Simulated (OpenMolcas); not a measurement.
# C5H10O2 (pivalic acid), step by step

Wanted: the energy (HF/6-31G), then the energy (CASSCF(10,10)/6-31G), then a single-point energy (CASPT2(10,10)/6-31G) of C5H10O2 (pivalic acid). 

The results are computed with OpenMolcas 26.06.

## (1) The system as given

C5H10O2 has 17 atoms, charge 0, and is taken as a singlet. SMILES: `CC(C)(C)C(=O)O`. The coordinates come from a GFN2-xTB relaxation. This is one conformer, not always the lowest.

Bond lengths: C1–C2 1.533 Å, C2–C3 1.528 Å, C2–C4 1.532 Å, C2–C5 1.521 Å, C5–O6 1.201 Å, C5–O7 1.341 Å, C1–H8 1.088 Å, C1–H9 1.088 Å, C1–H10 1.087 Å, C3–H11 1.087 Å, C3–H12 1.087 Å, C3–H13 1.087 Å, C4–H14 1.088 Å, C4–H15 1.087 Å, C4–H16 1.088 Å, O7–H17 0.970 Å. Some angles: C1–C2–C3 110.5°, C1–C2–C4 110.1°, C1–C2–C5 108.3°, C3–C2–C4 110.4°, C3–C2–C5 109.2°, C4–C2–C5 108.3°, C2–C5–O6 125.8°, C2–C5–O7 112.4°, O6–C5–O7 121.8°, C2–C1–H8 109.7°.

## (2) A single-point energy at HF/6-31G (RICD fitting) (run 1)

step1.input reads:

```
&gateway
  coord
  17
  bohr
  C      1.80939387    -0.40748164     2.21453225
  C      0.09879488    -0.21990743    -0.11595360
  C      1.33461908    -1.51363283    -2.38150845
  C     -2.47956634    -1.41153093     0.44648559
  C     -0.30260184     2.56209068    -0.71764239
  O      0.26108456     3.59490160    -2.65941158
  O     -1.39023372     3.81762472     1.19680135
  H      2.11738143    -2.38296354     2.68989286
  H      3.63228038     0.46655448     1.84019640
  H      0.94382371     0.53362086     3.82185770
  H      0.13613587    -1.34867864    -4.04168954
  H      1.64275782    -3.50351444    -1.97642676
  H      3.13923194    -0.63256692    -2.81159122
  H     -2.24096952    -3.40375580     0.89210191
  H     -3.37030765    -0.47827078     2.04506161
  H     -3.71864086    -1.25173569    -1.18618109
  H     -1.61320250     5.57924631     0.74345605
  basis=6-31G
  group=NoSym
  ricd

&seward

&scf
  prorbitals=0
```

Run with:

```sh
export MOLCAS_MEM=1860
pymolcas step1.input > step1.log
```

What it wrote:

```text
--- Start Module: gateway ---
[...]
--- Stop Module: gateway /rc=_RC_ALL_IS_WELL_ ---
--- Start Module: seward ---
[...]
      Basis functions           83
--- Stop Module: seward /rc=_RC_ALL_IS_WELL_ ---
--- Start Module: scf ---
[...]
       Convergence after  12 Iterations
[...]
::    Total SCF energy                               -344.7594240872
[...]
      Total spin, S                                     0.0000000000
[...]
      Total electronic charge=   56.000000
      Total            charge=   -0.000000
[...]
      Dipole Moment (debye):
      Origin of the operator (angstrom)=   -0.0615    0.5195   -0.1452
                   X= -4.8022E-01               Y= -8.1122E-01               Z=  1.6232E+00           Total=  1.8771E+00
      Quadrupole Moment (debye*angstrom):
[...]
--- Stop Module: scf /rc=_RC_ALL_IS_WELL_ ---
[...]
```

Wall time 3 s (1 thread of Arm Neoverse V1, shared host); peak memory 0.084 GiB.

## (3) A single-point energy at CASSCF(10,10)/6-31G (RICD fitting) (run 2)

step2.inp reads:

```
&gateway
 coord
 17
 bohr
 C      1.80939387    -0.40748164     2.21453225
 C      0.09879488    -0.21990743    -0.11595360
 C      1.33461908    -1.51363283    -2.38150845
 C     -2.47956634    -1.41153093     0.44648559
 C     -0.30260184     2.56209068    -0.71764239
 O      0.26108456     3.59490160    -2.65941158
 O     -1.39023372     3.81762472     1.19680135
 H      2.11738143    -2.38296354     2.68989286
 H      3.63228038     0.46655448     1.84019640
 H      0.94382371     0.53362086     3.82185770
 H      0.13613587    -1.34867864    -4.04168954
 H      1.64275782    -3.50351444    -1.97642676
 H      3.13923194    -0.63256692    -2.81159122
 H     -2.24096952    -3.40375580     0.89210191
 H     -3.37030765    -0.47827078     2.04506161
 H     -3.71864086    -1.25173569    -1.18618109
 H     -1.61320250     5.57924631     0.74345605
 basis = 6-31G
 group = NoSym
 ricd

&seward

&rasscf
 fileorb = $CurrDir/step1.ScfOrb
 spin = 1
 nactel = 10 0 0
 inactive = 23
 ras2 = 10
 orblisting = Nothing
 orbappear = Compact
```

Run with:

```sh
export MOLCAS_MEM=1860
pymolcas step2.inp > step2.log
```

What it wrote:

```text
--- Start Module: gateway ---
[...]
--- Stop Module: gateway /rc=_RC_ALL_IS_WELL_ ---
--- Start Module: seward ---
[...]
      Basis functions           83
--- Stop Module: seward /rc=_RC_ALL_IS_WELL_ ---
--- Start Module: rasscf ---
[...]
      Number of active orbitals                 10
[...]
      Spin quantum number                      0.0
[...]
      Active orbitals                           10
[...]
      Number of CSFs                         19404
[...]
      Number of root(s) required                 1
[...]
 ###    WARNING: Large orbital rotation.                                     ###
 ###############################################################################
      Molecular orbital  30 of symmetry 1 MO space 2  weight is    0.462591
[...]
 ###    WARNING: Large orbital rotation.                                     ###
 ###############################################################################
      Molecular orbital  31 of symmetry 1 MO space 2  weight is    0.345748
[...]
      Convergence after 37 iterations
[...]
      printout of CI-coefficients larger than  0.05 for root  1
      energy=    -344.881323
      conf/sym  1111111111     Coeff  Weight
             1  2222200000   0.96660 0.93432
            75  2u22du0d00  -0.06894 0.00475
           104  2220202000  -0.05615 0.00315
           128  22ud20u00d   0.05461 0.00298
           154  u22d20u0d0   0.05352 0.00286
           205  u2d22000ud  -0.05146 0.00265
[...]
      Natural orbitals and occupation numbers for root  1
      sym 1:   1.981960   1.943849   1.982904   1.977580   1.978782   0.056445   0.019326   0.021455   0.018127   0.019572
      ************************************************************************************************************************
      *                                                    Final results                                                     *
[...]
::    RASSCF root number  1 Total energy:   -344.88132305
[...]
      Total electronic charge=   56.000000
      Total            charge=   -0.000000
[...]
      Dipole Moment (debye):
      Origin of the operator (angstrom)=   -0.0615    0.5195   -0.1452
                   X= -3.4740E-01               Y= -5.1404E-01               Z=  1.1215E+00           Total=  1.2817E+00
      Quadrupole Moment (debye*angstrom):
[...]
--- Stop Module: rasscf /rc=_RC_ALL_IS_WELL_ ---
[...]
```

It took 15 s on 1 thread of Arm Neoverse V1, shared host; peak memory 0.084 GiB.

## (4) The energy at CASPT2(10,10)/6-31G (RICD fitting, ipea shift 0.25 Eh, pt2 variant SS) (run 3)

step3.input reads:

```
>>> EXPORT MOLCAS_PRINT=2

&gateway
 coord
 17
 bohr
 C      1.80939387    -0.40748164     2.21453225
 C      0.09879488    -0.21990743    -0.11595360
 C      1.33461908    -1.51363283    -2.38150845
 C     -2.47956634    -1.41153093     0.44648559
 C     -0.30260184     2.56209068    -0.71764239
 O      0.26108456     3.59490160    -2.65941158
 O     -1.39023372     3.81762472     1.19680135
 H      2.11738143    -2.38296354     2.68989286
 H      3.63228038     0.46655448     1.84019640
 H      0.94382371     0.53362086     3.82185770
 H      0.13613587    -1.34867864    -4.04168954
 H      1.64275782    -3.50351444    -1.97642676
 H      3.13923194    -0.63256692    -2.81159122
 H     -2.24096952    -3.40375580     0.89210191
 H     -3.37030765    -0.47827078     2.04506161
 H     -3.71864086    -1.25173569    -1.18618109
 H     -1.61320250     5.57924631     0.74345605
 basis=6-31G
 group=NoSym
 ricd

&seward

&rasscf
 fileorb=$CurrDir/step2.RasOrb
 spin=1
 nactel=10 0 0
 inactive=23
 ras2=10
 orblisting=Nothing
 orbappear=Compact

&caspt2
 imaginary=0.2
```

Run with:

```sh
export MOLCAS_MEM=1860
pymolcas step3.input > step3.log
```

What it wrote:

```text
--- Start Module: gateway ---
[...]
--- Stop Module: gateway /rc=_RC_ALL_IS_WELL_ ---
[...]
      Basis functions           83
[...]
--- Start Module: rasscf ---
[...]
      Number of active orbitals                 10
[...]
      Spin quantum number                      0.0
[...]
      Active orbitals                           10
[...]
      Number of CSFs                         19404
[...]
      Number of root(s) required                 1
[...]
      Convergence after  5 iterations
[...]
      printout of CI-coefficients larger than  0.05 for root  1
      energy=    -344.881323
      conf/sym  1111111111     Coeff  Weight
             1  2222200000   0.96660 0.93432
            75  2u22du0d00  -0.06895 0.00475
           104  2220202000  -0.05617 0.00316
           128  22ud20u00d   0.05459 0.00298
           154  u22d20u0d0   0.05342 0.00285
           205  u2d22000ud  -0.05152 0.00265
[...]
      Natural orbitals and occupation numbers for root  1
      sym 1:   1.981960   1.943849   1.982904   1.977580   1.978781   0.056446   0.019326   0.021455   0.018127   0.019573
      ************************************************************************************************************************
      *                                                    Final results                                                     *
[...]
::    RASSCF root number  1 Total energy:   -344.88132306
[...]
      Total electronic charge=   56.000000
      Total            charge=   -0.000000
[...]
      Dipole Moment (debye):
      Origin of the operator (angstrom)=   -0.0615    0.5195   -0.1452
                   X= -3.4739E-01               Y= -5.1400E-01               Z=  1.1214E+00           Total=  1.2816E+00
      Quadrupole Moment (debye*angstrom):
[...]
--- Stop Module: rasscf /rc=_RC_ALL_IS_WELL_ ---
[...]
--- Start Module: caspt2 ---
[...]
      E2 (Variational):          -0.5742812886
      Total energy:            -345.4556043437
[...]
      Reference weight:           0.83358
[...]
::    CASPT2 Root  1     Total energy:   -345.45560434
[...]
--- Stop Module: caspt2 /rc=_RC_ALL_IS_WELL_ ---
[...]
```

It took 17 s on 1 thread of Arm Neoverse V1, shared host; peak memory 0.084 GiB.

## (5) What came out

```
                                                  quantity          value
                             run 1, HF/6-31G: total energy  -344.75942 Eh
                            run 1, HF/6-31G: dipole moment         1.88 D
                              run 1, HF/6-31G: HOMO energy      -11.89 eV
                              run 1, HF/6-31G: LUMO energy        4.76 eV
                            run 1, HF/6-31G: HOMO–LUMO gap       16.65 eV
                  run 2, CASSCF(10,10)/6-31G: total energy  -344.88132 Eh
run 2, CASSCF(10,10)/6-31G: dipole moment (CASSCF density)         1.28 D
                  run 3, CASPT2(10,10)/6-31G: total energy  -345.45560 Eh
run 3, CASPT2(10,10)/6-31G: dipole moment (CASSCF density)         1.28 D
```

What this shows: Mulliken charges (run 1, HF/6-31G) run from -0.73 on O7 to +0.79 on C5. Mulliken charges (run 3, CASPT2(10,10)/6-31G) of the CASSCF density run from -0.75 on O7 to +0.73 on C5; they depend strongly on the basis.
